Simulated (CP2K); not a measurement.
**I2 (SMILES II): PBE/TZV2P-MOLOPT-PBE-GTH (core potential)**

Aim: the vertical singlet–triplet gap of I2 at PBE/TZV2P-MOLOPT-PBE-GTH (core potential), from 2 runs. 

Program for the calculation: CP2K 2026.2.

1 further run of the same task is left out (set aside as unsound or not needed).

### Step 1. The molecule

I2: 2 atoms, total charge 0, spin state singlet. SMILES: `II`. Geometry: relaxed at PBE0-D4/def2-TZVP.

Bond lengths: I1–I2 2.656 Å.

### Step 2. The energy at PBE/TZV2P-MOLOPT-PBE-GTH (core potential)

molecule.xyz

```xyz
2

I      0.000000     0.000000     0.004660
I      0.000000     0.000000     2.660350
```

calc.inp

```
&GLOBAL
  PROJECT calc
  RUN_TYPE ENERGY
  PRINT_LEVEL MEDIUM
&END GLOBAL

&FORCE_EVAL
  METHOD QS
  &DFT
    BASIS_SET_FILE_NAME BASIS_MOLOPT_UZH
    POTENTIAL_FILE_NAME POTENTIAL_UZH
    &QS
      METHOD GPW
      EPS_DEFAULT 1.0E-10
    &END QS
    &MGRID
      CUTOFF 400
      REL_CUTOFF 50
      NGRIDS 4
    &END MGRID
    &POISSON
      PERIODIC NONE
      POISSON_SOLVER MULTIPOLE
    &END POISSON
    &SCF
      SCF_GUESS ATOMIC
      EPS_SCF 1.0E-06
      MAX_SCF 80
      ADDED_MOS 5
      &DIAGONALIZATION
        ALGORITHM STANDARD
      &END DIAGONALIZATION
      &MIXING
        METHOD BROYDEN_MIXING
        ALPHA 0.2
        NBUFFER 4
      &END MIXING
    &END SCF
    &XC
      &XC_FUNCTIONAL PBE
      &END XC_FUNCTIONAL
    &END XC
    &PRINT
      &MOMENTS
        PERIODIC F
        REFERENCE COM
        MAX_MOMENT 1
      &END MOMENTS
      &MO ON
        ENERGIES T
        OCCUPATION_NUMBERS T
        NDIGITS 6
        &EACH
          QS_SCF 0
        &END EACH
        ADD_LAST NUMERIC
      &END MO
      &HIRSHFELD OFF
      &END HIRSHFELD
    &END PRINT
  &END DFT
  &SUBSYS
    &CELL
      ABC 7 7 9.7
      PERIODIC NONE
    &END CELL
    &TOPOLOGY
      COORD_FILE_NAME molecule.xyz
      COORD_FILE_FORMAT XYZ
      &CENTER_COORDINATES
      &END CENTER_COORDINATES
    &END TOPOLOGY
    &KIND I
      BASIS_SET TZV2P-MOLOPT-PBE-GTH-q7
      POTENTIAL GTH-PBE-q7
    &END KIND
  &END SUBSYS
&END FORCE_EVAL
```

Run with:

```
$ OMP_NUM_THREADS=1 cp2k.psmp -i calc.inp > calc.out 2>&1
```

The program printed:

```text
CP2K| version string:                                       CP2K version 2026.2
[...]
 GLOBAL| Method name                                                        CP2K
[...]
 GLOBAL| Run type                                                         ENERGY
[...]
 DFT| Spin restricted Kohn-Sham (RKS) calculation                            RKS
 DFT| Multiplicity                                                             1
[...]
 DFT| Charge                                                                   0
[...]
 FUNCTIONAL| PBE:
 QS| Method:                                                                 GPW
[...]
 QS| Density cutoff [a.u.]:                                                200.0
[...]
 QS| Relative density cutoff [a.u.]:                                        25.0
[...]
                             - Atoms:                                          2
[...]
                             - Spherical basis functions:                     58
[...]
 Number of electrons:                                                         14
[...]
     1 NoMix/Diag. 0.20E+00    0.5     0.82610422       -22.9590694993 -2.30E+01
[...]
    17 Broy./Diag. 0.20E+00    0.6     0.00000036       -22.9180768786 -1.56E-06
  *** SCF run converged in    17 steps ***
[...]
  Overlap energy of the core charge distribution:               0.00000000228980
  Self energy of the core charge distribution:                -49.36656592348596
  Core Hamiltonian energy:                                      9.83443153995620
  Hartree energy:                                              21.08438986694978
  Exchange-correlation energy:                                 -4.47033236434776
  Total energy:                                               -22.91807687863794
[...]
                     Mulliken Population Analysis
 #  Atom  Element  Kind  Atomic population                           Net charge
       1     I        1          7.000000                             -0.000000
       2     I        1          7.000000                              0.000000
 # Total charge                             14.000000                 -0.000000
[...]
  Dipole moment [Debye]
    X=  0.8079083E-11 Y=  0.8063961E-11 Z=  0.2335634E-10  Total=      0.0000000
 ENERGY| Total FORCE_EVAL ( QS ) energy [hartree]            -22.918076878637937
[...]
```

It took 10 s on 1 thread of Arm Neoverse V2, shared host; peak memory 0.66 GiB.

### Step 3. The triplet

molecule.xyz is that of step 2.

mol.inp

```
&GLOBAL
  PROJECT mol
  RUN_TYPE ENERGY
  PRINT_LEVEL MEDIUM
&END
&FORCE_EVAL
  METHOD QUICKSTEP
  &DFT
    BASIS_SET_FILE_NAME BASIS_MOLOPT_UZH
    POTENTIAL_FILE_NAME POTENTIAL_UZH
    MULTIPLICITY 3
    UKS T
    &QS
      METHOD GPW
      EPS_DEFAULT 1.0E-10
    &END
    &MGRID
      CUTOFF 400
      REL_CUTOFF 50
      NGRIDS 4
    &END
    &POISSON
      PERIODIC NONE
      POISSON_SOLVER MULTIPOLE
    &END
    &SCF
      SCF_GUESS ATOMIC
      EPS_SCF 1.0E-06
      MAX_SCF 30
      &OT
        MINIMIZER DIIS
        PRECONDITIONER FULL_ALL
      &END
      &OUTER_SCF
        EPS_SCF 1.0E-06
        MAX_SCF 5
      &END
    &END
    &XC
      &XC_FUNCTIONAL PBE
      &END
    &END
    &PRINT
      &MOMENTS
        PERIODIC F
        REFERENCE COM
        MAX_MOMENT 1
      &END
      &MO_CUBES
        NLUMO 3
        NHOMO -1
        WRITE_CUBE F
      &END
      &HIRSHFELD OFF
      &END
    &END
  &END
  &SUBSYS
    &CELL
      ABC 7 7 9.7
      PERIODIC NONE
    &END
    &TOPOLOGY
      COORD_FILE_NAME molecule.xyz
      COORD_FILE_FORMAT XYZ
      &CENTER_COORDINATES
      &END
    &END
    &KIND I
      BASIS_SET TZV2P-MOLOPT-PBE-GTH-q7
      POTENTIAL GTH-PBE-q7
    &END
  &END
&END
```

Run with:

```
$ OMP_NUM_THREADS=1 cp2k.psmp -i mol.inp > mol.out 2>&1
```

The program printed:

```text
CP2K| version string:                                       CP2K version 2026.2
[...]
 GLOBAL| Method name                                                        CP2K
[...]
 GLOBAL| Run type                                                         ENERGY
[...]
 DFT| Spin unrestricted (spin-polarized) Kohn-Sham calculation               UKS
 DFT| Multiplicity                                                             3
[...]
 DFT| Charge                                                                   0
[...]
 FUNCTIONAL| PBE:
 QS| Method:                                                                 GPW
[...]
 QS| Density cutoff [a.u.]:                                                200.0
[...]
 QS| Relative density cutoff [a.u.]:                                        25.0
[...]
                             - Atoms:                                          2
[...]
                             - Spherical basis functions:                     58
[...]
 Number of electrons:                                                          8
[...]
     1 OT DIIS     0.15E+00    0.8     0.02702269       -22.6148257205 -2.26E+01
[...]
    21 OT DIIS     0.15E+00    0.8     0.00000052       -22.8575917973 -2.45E-09
  *** SCF run converged in    21 steps ***
[...]
  Overlap energy of the core charge distribution:               0.00000000228980
  Self energy of the core charge distribution:                -49.36656592348596
  Core Hamiltonian energy:                                      9.96261867766490
  Hartree energy:                                              21.02954774951785
  Exchange-correlation energy:                                 -4.48319230326539
  Total energy:                                               -22.85759179727880
[...]
                     Mulliken Population Analysis
 #  Atom  Element  Kind  Atomic population (alpha,beta) Net charge  Spin moment
       1     I        1         4.000000     3.000000     0.000000     1.000000
       2     I        1         4.000000     3.000000    -0.000000     1.000000
 # Total charge and spin        8.000000     6.000000     0.000000     2.000000
[...]
  Dipole moment [Debye]
    X= -0.9965876E-06 Y=  0.1049136E-05 Z= -0.3502931E-05  Total=      0.0000038
[...]
 WARNING : did not converge in ot_eigensolver
 number of iterations          299  exceeded maximum
 current gradient / target gradient   1.9384992639399134E-005  /    1.0000000000000001E-005
[...]
 HOMO - LUMO gap [eV] :    0.070559
 ENERGY| Total FORCE_EVAL ( QS ) energy [hartree]            -22.857591797278797
[...]
```

Run time: 46 s. Hardware: 1 thread of Arm Neoverse V2, shared host; peak memory 0.58 GiB.

### Step 4. What came out

Level: PBE/TZV2P-MOLOPT-PBE-GTH (core potential).

| quantity | value |
| --- | --- |
| singlet: total energy | -22.91808 Eh |
| singlet: dipole moment | 0.00 D |
| singlet: HOMO energy | -5.95 eV |
| singlet: LUMO energy | -4.09 eV |
| singlet: HOMO–LUMO gap | 1.86 eV |
| triplet: total energy | -22.85759 Eh |
| triplet: dipole moment | 0.00 D |
| triplet: HOMO energy (highest over α and β) | -4.28 eV |
| triplet: ⟨S²⟩ | 2.003 |
| vertical energy of the triplet above the singlet | 1.646 eV |

In words: At this shape the triplet lies 1.65 eV (159 kJ/mol) above the singlet.
